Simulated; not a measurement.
# C2H9BOSSi: molecular dynamics

The plan is to follow the molecule's vibrations and see whether its bonds hold. The start is relaxed first. Runs: 221 steps of 0.25 fs under a Langevin thermostat at 400 K; 381 steps of 0.5 fs under a Langevin thermostat at 1000 K. SMILES of the start: OBC[SiH2]CS.

Method: RKS B3LYP/STO-3G.

### Step 1. The starting structure

Bond lengths: O1–B2 1.461 Å, B2–C3 1.572 Å, C3–Si4 1.844 Å, Si4–C5 1.930 Å, C5–S6 1.836 Å, O1–H7 1.033 Å, B2–H8 1.180 Å, C3–H9 1.128 Å, C3–H10 1.145 Å, Si4–H11 1.447 Å, Si4–H12 1.440 Å, C5–H13 1.117 Å, C5–H14 1.116 Å, S6–H15 1.403 Å. Angles (14 of 23 angles, heavy atoms first): O1–B2–C3 120.3°, B2–C3–Si4 113.6°, C3–Si4–C5 107.6°, Si4–C5–S6 108.8°, O1–B2–H8 121.9°, C3–B2–H8 117.8°, B2–O1–H7 100.4°, B2–C3–H9 110.7°, B2–C3–H10 110.5°, Si4–C3–H9 107.4°, Si4–C3–H10 110.1°, C3–Si4–H11 109.7°, C3–Si4–H12 112.5°, C5–Si4–H11 105.1°.

Coordinates:

```xyz
15

O    -0.3643   -2.6277    0.8467
B     0.3848   -1.9220   -0.1907
C     1.2932   -0.6954    0.1839
Si    0.8465    0.8559   -0.7083
C    -0.9740    1.2928   -0.2408
S    -1.0515    1.6560    1.5570
H    -1.2418   -2.0820    0.8481
H     0.3677   -2.2693   -1.3182
H     2.3759   -0.9157   -0.0444
H     1.2801   -0.5165    1.3152
H     0.8200    0.6092   -2.1337
H     1.6926    1.9634   -0.3454
H    -1.7069    0.4873   -0.4872
H    -1.3113    2.2162   -0.7686
H    -2.4328    1.8972    1.5157
```

### Step 2. Relaxing the start

The input, input.yaml:

```yaml
crystal:
  periodic: [false, false, false]
  atoms:
    - { symbol: O, position_ang: [-0.3643, -2.6277, 0.8467] }
    - { symbol: B, position_ang: [0.3848, -1.922, -0.1907] }
    - { symbol: C, position_ang: [1.2932, -0.6954, 0.1839] }
    - { symbol: Si, position_ang: [0.8465, 0.8559, -0.7083] }
    - { symbol: C, position_ang: [-0.974, 1.2928, -0.2408] }
    - { symbol: S, position_ang: [-1.0515, 1.656, 1.557] }
    - { symbol: H, position_ang: [-1.2418, -2.082, 0.8481] }
    - { symbol: H, position_ang: [0.3677, -2.2693, -1.3182] }
    - { symbol: H, position_ang: [2.3759, -0.9157, -0.0444] }
    - { symbol: H, position_ang: [1.2801, -0.5165, 1.3152] }
    - { symbol: H, position_ang: [0.82, 0.6092, -2.1337] }
    - { symbol: H, position_ang: [1.6926, 1.9634, -0.3454] }
    - { symbol: H, position_ang: [-1.7069, 0.4873, -0.4872] }
    - { symbol: H, position_ang: [-1.3113, 2.2162, -0.7686] }
    - { symbol: H, position_ang: [-2.4328, 1.8972, 1.5157] }
basis:
  gaussian: { orbitals: STO-3G }
hamiltonian:
  xc: b3lyp
relax:
  f_tol: 0.02
  max_steps: 40
scf:
  lower_state_search: "off"
```

Run with:

```bash
$ dft run input.yaml --threads 1 --pin off --max-ram 2048MiB --backend cpu --events-out ev --progress --plain --runs-dir out
```

What it wrote, shortened:

```text
Warning: RAYON_NUM_THREADS=1 ignored (pool sized by the plan → 1); use --threads N
[...]
Functional definition: B3LYP
[...]
666 factors; integrals over basis functions are off by at most 2.2e-5 eV
[...]
mean field -23383.92177297 eV, -859.3432749653 hartree, gradient 2.4e-6 eV, S^2 0.000000; 0 other end points of the search recorded, 0 dependent functions left out
[...]
reference -23383.92199142 eV, -859.3432829930 hartree; 32, 32 occupied and 15, 15 virtual orbitals, 666 factors
relax step   1: F+E_penalty+E_count = -23383.92177297 eV  Δ(F+E_penalty+E_count) = +0.000e0 eV  max|allowed force component| = 2.225e0 eV/Å  Δτ_max = 0.0000 Å  (14 SCF iters, accepted)
[...]
relax step   4: F+E_penalty+E_count = -23384.86746664 eV  Δ(F+E_penalty+E_count) = -3.189e-1 eV  max|allowed force component| = 3.332e0 eV/Å  Δτ_max = 0.1951 Å  (23 SCF iters, accepted)
[...]
relax step   7: F+E_penalty+E_count = -23385.36863012 eV  Δ(F+E_penalty+E_count) = -8.214e-2 eV  max|allowed force component| = 5.187e-1 eV/Å  Δτ_max = 0.1284 Å  (17 SCF iters, accepted)
[...]
relax step  10: F+E_penalty+E_count = -23385.39854440 eV  Δ(F+E_penalty+E_count) = -2.284e-3 eV  max|allowed force component| = 8.787e-2 eV/Å  Δτ_max = 0.0240 Å  (19 SCF iters, accepted)
[...]
relax step  12: F+E_penalty+E_count = -23385.40923174 eV  Δ(F+E_penalty+E_count) = -3.977e-3 eV  max|allowed force component| = 4.248e-1 eV/Å  Δτ_max = 0.1530 Å  (17 SCF iters, accepted)
[...]
relax step  13: F+E_penalty+E_count = -23385.42056790 eV  Δ(F+E_penalty+E_count) = -1.134e-2 eV  max|allowed force component| = 4.656e-1 eV/Å  Δτ_max = 0.1466 Å  (17 SCF iters, accepted)
[...]
668 factors; integrals over basis functions are off by at most 2.4e-5 eV
```

### Step 3. The log goes on: start relaxed

Output, continued:

```text
mean field -23385.46840866 eV, -859.4001127785 hartree, gradient 3.4e-6 eV, S^2 0.000000; 0 other end points of the search recorded, 0 dependent functions left out
the calculation of the forces begins
reference -23385.46862347 eV, -859.4001206727 hartree; 32, 32 occupied and 15, 15 virtual orbitals, 668 factors
relax step  14: F+E_penalty+E_count = -23385.46840866 eV  Δ(F+E_penalty+E_count) = -4.784e-2 eV  max|allowed force component| = 5.091e-1 eV/Å  Δτ_max = 0.1913 Å  (17 SCF iters, accepted)
these checks for a lower state are left out or cut short: stability, starts, cluster_reference, orbital_swaps, neighbouring_geometries, increment
668 factors; integrals over basis functions are off by at most 2.2e-5 eV
mean field -23385.54639211 eV, -859.4029786174 hartree, gradient 2.5e-6 eV, S^2 0.000000; 0 other end points of the search recorded, 0 dependent functions left out
the calculation of the forces begins
reference -23385.54660490 eV, -859.4029864374 hartree; 32, 32 occupied and 15, 15 virtual orbitals, 668 factors
relax step  15: F+E_penalty+E_count = -23385.54639211 eV  Δ(F+E_penalty+E_count) = -7.798e-2 eV  max|allowed force component| = 5.009e-1 eV/Å  Δτ_max = 0.1951 Å  (17 SCF iters, accepted)
these checks for a lower state are left out or cut short: stability, starts, cluster_reference, orbital_swaps, neighbouring_geometries, increment
668 factors; integrals over basis functions are off by at most 2.5e-5 eV
mean field -23385.62952091 eV, -859.4060335444 hartree, gradient 1.8e-6 eV, S^2 0.000000; 0 other end points of the search recorded, 0 dependent functions left out
the calculation of the forces begins
reference -23385.62973208 eV, -859.4060413047 hartree; 32, 32 occupied and 15, 15 virtual orbitals, 668 factors
relax step  16: F+E_penalty+E_count = -23385.62952091 eV  Δ(F+E_penalty+E_count) = -8.313e-2 eV  max|allowed force component| = 8.062e-1 eV/Å  Δτ_max = 0.1952 Å  (18 SCF iters, accepted)
these checks for a lower state are left out or cut short: stability, starts, cluster_reference, orbital_swaps, neighbouring_geometries, increment
669 factors; integrals over basis functions are off by at most 3.8e-5 eV
mean field evaluation 128: about -23385.7033 eV, gradient 2.2e-1 eV
mean field -23385.70353944 eV, -859.4087536751 hartree, gradient 2.5e-6 eV, S^2 0.000000; 0 other end points of the search recorded, 0 dependent functions left out
the calculation of the forces begins
reference -23385.70374961 eV, -859.4087613989 hartree; 32, 32 occupied and 15, 15 virtual orbitals, 669 factors
relax step  17: F+E_penalty+E_count = -23385.70353944 eV  Δ(F+E_penalty+E_count) = -7.402e-2 eV  max|allowed force component| = 7.238e-1 eV/Å  Δτ_max = 0.1950 Å  (17 SCF iters, accepted)
these checks for a lower state are left out or cut short: stability, starts, cluster_reference, orbital_swaps, neighbouring_geometries, increment
670 factors; integrals over basis functions are off by at most 4.2e-5 eV
mean field -23385.75003406 eV, -859.4104623208 hartree, gradient 1.6e-6 eV, S^2 0.000000; 0 other end points of the search recorded, 0 dependent functions left out
the calculation of the forces begins
reference -23385.75024511 eV, -859.4104700768 hartree; 32, 32 occupied and 15, 15 virtual orbitals, 670 factors
relax step  18: F+E_penalty+E_count = -23385.75003406 eV  Δ(F+E_penalty+E_count) = -4.649e-2 eV  max|allowed force component| = 4.707e-1 eV/Å  Δτ_max = 0.1999 Å  (18 SCF iters, accepted)
these checks for a lower state are left out or cut short: stability, starts, cluster_reference, orbital_swaps, neighbouring_geometries, increment
670 factors; integrals over basis functions are off by at most 2.8e-5 eV
mean field -23385.73882334 eV, -859.4100503346 hartree, gradient 2.3e-6 eV, S^2 0.000000; 0 other end points of the search recorded, 0 dependent functions left out
the calculation of the forces begins
reference -23385.73903462 eV, -859.4100580991 hartree; 32, 32 occupied and 15, 15 virtual orbitals, 670 factors
relax step  19: F+E_penalty+E_count = -23385.73882334 eV  Δ(F+E_penalty+E_count) = +1.121e-2 eV  max|allowed force component| = 1.105e0 eV/Å  Δτ_max = 0.1222 Å  (17 SCF iters, rejected (line search))
these checks for a lower state are left out or cut short: stability, starts, cluster_reference, orbital_swaps, neighbouring_geometries, increment
670 factors; integrals over basis functions are off by at most 4.8e-5 eV
mean field -23385.76558385 eV, -859.4110337654 hartree, gradient 2.0e-6 eV, S^2 0.000000; 0 other end points of the search recorded, 0 dependent functions left out
the calculation of the forces begins
reference -23385.76579479 eV, -859.4110415170 hartree; 32, 32 occupied and 15, 15 virtual orbitals, 670 factors
relax step  20: F+E_penalty+E_count = -23385.76558385 eV  Δ(F+E_penalty+E_count) = -1.555e-2 eV  max|allowed force component| = 5.742e-2 eV/Å  Δτ_max = 0.0588 Å  (18 SCF iters, accepted)
these checks for a lower state are left out or cut short: stability, starts, cluster_reference, orbital_swaps, neighbouring_geometries, increment
670 factors; integrals over basis functions are off by at most 5.0e-5 eV
mean field evaluation 160: about -23385.7675 eV, gradient 2.0e-6 eV
mean field -23385.76753571 eV, -859.4111054948 hartree, gradient 2.0e-6 eV, S^2 0.000000; 0 other end points of the search recorded, 0 dependent functions left out
the calculation of the forces begins
reference -23385.76774763 eV, -859.4111132827 hartree; 32, 32 occupied and 15, 15 virtual orbitals, 670 factors
relax step  21: F+E_penalty+E_count = -23385.76753571 eV  Δ(F+E_penalty+E_count) = -1.952e-3 eV  max|allowed force component| = 1.169e-1 eV/Å  Δτ_max = 0.0786 Å  (18 SCF iters, accepted)
these checks for a lower state are left out or cut short: stability, starts, cluster_reference, orbital_swaps, neighbouring_geometries, increment
670 factors; integrals over basis functions are off by at most 5.2e-5 eV
mean field -23385.76816891 eV, -859.4111287643 hartree, gradient 2.0e-6 eV, S^2 0.000000; 0 other end points of the search recorded, 0 dependent functions left out
the calculation of the forces begins
reference -23385.76838089 eV, -859.4111365547 hartree; 32, 32 occupied and 15, 15 virtual orbitals, 670 factors
relax step  22: F+E_penalty+E_count = -23385.76816891 eV  Δ(F+E_penalty+E_count) = -6.332e-4 eV  max|allowed force component| = 5.976e-2 eV/Å  Δτ_max = 0.0164 Å  (18 SCF iters, accepted)
these checks for a lower state are left out or cut short: stability, starts, cluster_reference, orbital_swaps, neighbouring_geometries, increment
670 factors; integrals over basis functions are off by at most 4.8e-5 eV
mean field -23385.76795408 eV, -859.4111208696 hartree, gradient 1.9e-6 eV, S^2 0.000000; 0 other end points of the search recorded, 0 dependent functions left out
the calculation of the forces begins
reference -23385.76816635 eV, -859.4111286705 hartree; 32, 32 occupied and 15, 15 virtual orbitals, 670 factors
relax step  23: F+E_penalty+E_count = -23385.76795408 eV  Δ(F+E_penalty+E_count) = +2.148e-4 eV  max|allowed force component| = 5.721e-2 eV/Å  Δτ_max = 0.0232 Å  (18 SCF iters, rejected (line search))
these checks for a lower state are left out or cut short: stability, starts, cluster_reference, orbital_swaps, neighbouring_geometries, increment
670 factors; integrals over basis functions are off by at most 5.0e-5 eV
mean field -23385.76879389 eV, -859.4111517322 hartree, gradient 1.9e-6 eV, S^2 0.000000; 0 other end points of the search recorded, 0 dependent functions left out
the calculation of the forces begins
reference -23385.76900594 eV, -859.4111595248 hartree; 32, 32 occupied and 15, 15 virtual orbitals, 670 factors
relax step  24: F+E_penalty+E_count = -23385.76879389 eV  Δ(F+E_penalty+E_count) = -6.250e-4 eV  max|allowed force component| = 1.362e-2 eV/Å  Δτ_max = 0.0113 Å  (19 SCF iters, accepted)
Total energy: -23385.76900594 eV, -859.4111595248 hartree
Atom 0 at    -0.905621    -1.919822     0.569531 Å, force     0.002372     0.003510     0.010475 eV/Å
Atom 1 at     0.294099    -1.936027    -0.035139 Å, force     0.001378    -0.003748    -0.013624 eV/Å
Atom 2 at     1.359741    -0.747608     0.066696 Å, force    -0.004751    -0.000306     0.003258 eV/Å
Atom 3 at     0.839419     0.871368    -0.745459 Å, force    -0.002026    -0.006122     0.000545 eV/Å
Atom 4 at    -0.921729     1.337623    -0.213486 Å, force     0.004851     0.007738    -0.005665 eV/Å
Atom 5 at    -1.259903     0.865885     1.537573 Å, force    -0.005683     0.002597     0.006724 eV/Å
Atom 6 at    -1.064819    -1.006899     1.061474 Å, force     0.000671    -0.001215    -0.008315 eV/Å
Atom 7 at     0.543613    -2.897635    -0.667066 Å, force     0.006037     0.000349    -0.000666 eV/Å
Atom 8 at     2.317613    -1.055982    -0.373481 Å, force    -0.003544     0.004244     0.002095 eV/Å
Atom 9 at     1.566487    -0.522140     1.125578 Å, force    -0.004332     0.000614     0.003417 eV/Å
Atom 10 at     0.837482     0.775551    -2.188081 Å, force    -0.000528    -0.000530     0.002315 eV/Å
Atom 11 at     1.725911     1.948951    -0.361946 Å, force    -0.000615    -0.002569    -0.004499 eV/Å
Atom 12 at    -1.646867     0.818249    -0.858853 Å, force    -0.000838     0.002164     0.000892 eV/Å
Atom 13 at    -1.093133     2.417879    -0.342864 Å, force     0.001952    -0.006388     0.002011 eV/Å
Atom 14 at    -2.614093     1.000007     1.454825 Å, force     0.005058    -0.000337     0.001036 eV/Å
Dipole moment:    -0.258427     0.628286     0.095076 e Å
Checks for a lower state left out: stability, starts, cluster_reference, orbital_swaps, neighbouring_geometries, increment
```

It took 73 s on 1 thread of Intel Xeon Platinum 8375C at 2.90GHz (Ice Lake), shared host; peak memory 0.18 GiB.

The steps of the relaxation:

| step | energy from step 1 (eV) | largest force component (eV/Å) |
| --- | --- | --- |
| 1 | 0.0000 | 2.2247 |
| 2 | -0.3065 | 1.3190 |
| 3 | -0.6268 | 1.7136 |
| 4 | -0.9457 | 3.3319 |
| 5 | -1.2837 | 1.5812 |
| 6 | -1.3647 | 1.0054 |
| 7 | -1.4469 | 0.5187 |
| 8 | -1.4591 | 0.8470 |
| 9 | -1.4745 | 0.1556 |
| 10 | -1.4768 | 0.0879 |
| 11 | -1.4835 | 0.1495 |
| 12 | -1.4875 | 0.4248 |
| 13 | -1.4988 | 0.4656 |
| 14 | -1.5466 | 0.5091 |
| 15 | -1.6246 | 0.5009 |
| 16 | -1.7077 | 0.8062 |
| 17 | -1.7818 | 0.7238 |
| 18 | -1.8283 | 0.4707 |
| 19x | -1.8171 | 1.1047 |
| 20 | -1.8438 | 0.0574 |
| 21 | -1.8458 | 0.1169 |
| 22 | -1.8464 | 0.0598 |
| 23x | -1.8462 | 0.0572 |
| 24 | -1.8470 | 0.0136 |

Step 1 is the start. 2 steps were tried and not accepted (marked x).

After: Bond lengths: O1–B2 1.344 Å, B2–C3 1.599 Å, C3–Si4 1.885 Å, Si4–C5 1.898 Å, C5–S6 1.845 Å, O1–H7 1.049 Å, B2–H8 1.177 Å, C3–H9 1.098 Å, C3–H10 1.102 Å, Si4–H11 1.446 Å, Si4–H12 1.447 Å, C5–H13 1.101 Å, C5–H14 1.101 Å, S6–H15 1.363 Å. Angles (14 of 23 angles, heavy atoms first): O1–B2–C3 123.9°, B2–C3–Si4 115.3°, C3–Si4–C5 110.3°, Si4–C5–S6 111.9°, O1–B2–H8 116.1°, C3–B2–H8 120.0°, B2–O1–H7 110.9°, B2–C3–H9 110.3°, B2–C3–H10 109.8°, Si4–C3–H9 108.0°, Si4–C3–H10 106.9°, C3–Si4–H11 111.9°, C3–Si4–H12 110.9°, C5–Si4–H11 107.1°.

### Step 4. Run 1

221 steps of 0.25 fs under a Langevin thermostat at 400 K, from the relaxed start.

The input, input.yaml:

```yaml
crystal:
  periodic: [false, false, false]
  atoms:
    - { symbol: O, position_ang: [-0.905621, -1.919822, 0.569531] }
    - { symbol: B, position_ang: [0.294099, -1.936027, -0.035139] }
    - { symbol: C, position_ang: [1.359741, -0.747608, 0.066696] }
    - { symbol: Si, position_ang: [0.839419, 0.871368, -0.745459] }
    - { symbol: C, position_ang: [-0.921729, 1.337623, -0.213486] }
    - { symbol: S, position_ang: [-1.259903, 0.865885, 1.537573] }
    - { symbol: H, position_ang: [-1.064819, -1.006899, 1.061474] }
    - { symbol: H, position_ang: [0.543613, -2.897635, -0.667066] }
    - { symbol: H, position_ang: [2.317613, -1.055982, -0.373481] }
    - { symbol: H, position_ang: [1.566487, -0.52214, 1.125578] }
    - { symbol: H, position_ang: [0.837482, 0.775551, -2.188081] }
    - { symbol: H, position_ang: [1.725911, 1.948951, -0.361946] }
    - { symbol: H, position_ang: [-1.646867, 0.818249, -0.858853] }
    - { symbol: H, position_ang: [-1.093133, 2.417879, -0.342864] }
    - { symbol: H, position_ang: [-2.614093, 1.000007, 1.454825] }
basis:
  gaussian: { orbitals: STO-3G }
hamiltonian:
  xc: b3lyp
md:
  timestep: 0.25
  n_steps: 221
  ensemble: nvt_langevin
  temperature: 400.0
  initial_velocities: maxwell_boltzmann
  seed: 200283
  friction: 0.05
scf:
  lower_state_search: "off"
```

Run with:

```bash
$ dft run input.yaml --threads 1 --pin off --max-ram 2048MiB --backend cpu --events-out ev --progress --plain --runs-dir out
```

What it wrote, shortened:

```text
Warning: RAYON_NUM_THREADS=1 ignored (pool sized by the plan → 1); use --threads N
[...]
Functional definition: B3LYP
[...]
667 factors; integrals over basis functions are off by at most 2.2e-5 eV
[...]
mean field -23385.76883223 eV, -859.4111531410 hartree, gradient 4.8e-6 eV, S^2 0.000000; 0 other end points of the search recorded, 0 dependent functions left out
[...]
reference -23385.76904642 eV, -859.4111610125 hartree; 32, 32 occupied and 15, 15 virtual orbitals, 667 factors
md step     0: t =     0.00 fs  T =   373.3 K  F+E_penalty+E_count = -23385.76883223 eV  E_kin = 0.723856 eV  (13 SCF iters)
[...]
md step    27: t =     6.75 fs  T =   292.9 K  F+E_penalty+E_count = -23385.32488081 eV  E_kin = 0.567808 eV  (13 SCF iters)
[...]
md step    54: t =    13.50 fs  T =   334.4 K  F+E_penalty+E_count = -23385.44962653 eV  E_kin = 0.648392 eV  (13 SCF iters)
[...]
md step    81: t =    20.25 fs  T =   273.3 K  F+E_penalty+E_count = -23385.46902435 eV  E_kin = 0.529937 eV  (13 SCF iters)
[...]
md step   108: t =    27.00 fs  T =   330.3 K  F+E_penalty+E_count = -23385.49079940 eV  E_kin = 0.640501 eV  (12 SCF iters)
md step   109: t =    27.25 fs  T =   299.7 K  F+E_penalty+E_count = -23385.46909943 eV  E_kin = 0.581100 eV  (13 SCF iters)
```

### Step 5. More of the same log: dynamics from the start

Output, continued, shortened:

```text
md step   110: t =    27.50 fs  T =   303.1 K  F+E_penalty+E_count = -23385.44659169 eV  E_kin = 0.587720 eV  (13 SCF iters)
[...]
md step   138: t =    34.50 fs  T =   191.2 K  F+E_penalty+E_count = -23385.21135467 eV  E_kin = 0.370718 eV  (13 SCF iters)
[...]
md step   166: t =    41.50 fs  T =   353.6 K  F+E_penalty+E_count = -23385.35941391 eV  E_kin = 0.685615 eV  (13 SCF iters)
[...]
md step   194: t =    48.50 fs  T =   315.4 K  F+E_penalty+E_count = -23385.21886905 eV  E_kin = 0.611577 eV  (13 SCF iters)
[...]
md step   220: t =    55.00 fs  T =   284.2 K  F+E_penalty+E_count = -23385.14872347 eV  E_kin = 0.550990 eV  (13 SCF iters)
[...]
md step   221: t =    55.25 fs  T =   279.3 K  F+E_penalty+E_count = -23385.13329207 eV  E_kin = 0.541615 eV  (13 SCF iters)
Total energy: -23385.13350607 eV, -859.3878053354 hartree
[...]
Atom 7 at     0.461777    -3.047785    -0.546925 Å, force    -0.437223     1.977298     0.736793 eV/Å
Atom 8 at     2.316217    -1.142555    -0.627719 Å, force    -0.182288    -0.193494    -0.079530 eV/Å
Atom 9 at     1.659112    -0.654842     0.957626 Å, force     0.102255    -0.163688    -0.945972 eV/Å
Atom 10 at     0.832370     0.937149    -2.226821 Å, force     0.087827    -0.257238     1.247365 eV/Å
Atom 11 at     1.659127     1.905336    -0.286434 Å, force     0.434363     0.461853     0.471327 eV/Å
Atom 12 at    -1.532322     0.399619    -0.857072 Å, force    -0.174381    -0.343502     0.199103 eV/Å
Atom 13 at    -1.343462     2.141244    -0.731995 Å, force     0.949809    -1.563675     1.033497 eV/Å
Atom 14 at    -2.720136     0.687577     1.344500 Å, force     1.177435     0.438618     0.013236 eV/Å
Dipole moment:    -0.182835     0.584627     0.066583 e Å
Checks for a lower state left out: stability, starts, cluster_reference, orbital_swaps, neighbouring_geometries, increment
```

Run time: 8.9 min. Hardware: 1 thread of Intel Xeon Platinum 8375C at 2.90GHz (Ice Lake), shared host; peak memory 0.12 GiB.

### Step 6. The trajectory

The trajectory, every 9 steps (energies from step 0):

| time (fs) | T (K) | potential energy change (meV/atom) |
| --- | --- | --- |
| 0.0 | 373 | 0.0 |
| 2.2 | 259 | 21.5 |
| 4.5 | 311 | 22.5 |
| 6.8 | 293 | 29.6 |
| 9.0 | 362 | 27.4 |
| 11.2 | 321 | 25.0 |
| 13.5 | 334 | 21.3 |
| 15.8 | 277 | 26.9 |
| 18.0 | 304 | 23.6 |
| 20.2 | 273 | 20.0 |
| 22.5 | 213 | 26.0 |
| 24.8 | 370 | 16.5 |
| 27.0 | 330 | 18.5 |
| 29.2 | 299 | 27.6 |
| 31.5 | 275 | 27.0 |
| 33.8 | 196 | 37.8 |
| 36.0 | 290 | 31.3 |
| 38.2 | 328 | 30.4 |
| 40.5 | 356 | 26.6 |
| 42.8 | 330 | 32.6 |
| 45.0 | 310 | 38.6 |
| 47.2 | 333 | 35.7 |
| 49.5 | 269 | 39.6 |
| 51.8 | 323 | 34.9 |
| 54.0 | 320 | 35.9 |
| 55.2 | 279 | 42.4 |

time (fs), T (K) and a bar:
```
      0.0        373 ##############################
      2.5        264 ############
      4.8        308 ###################
      7.2        296 #################
      9.5        326 ######################
     12.0        337 ########################
     14.5        312 ####################
     16.8        295 #################
     19.2        300 ##################
     21.5        249 #########
     24.0        288 ################
     26.5        354 ###########################
     28.8        284 ###############
     31.2        280 ##############
     33.8        196 
     36.0        290 ################
     38.5        325 ######################
     40.8        371 ##############################
     43.2        314 ####################
     45.8        296 #################
     48.0        324 ######################
     50.5        324 ######################
     52.8        310 ###################
     55.2        279 ##############
```

(Part 1 of 2 ends here.)
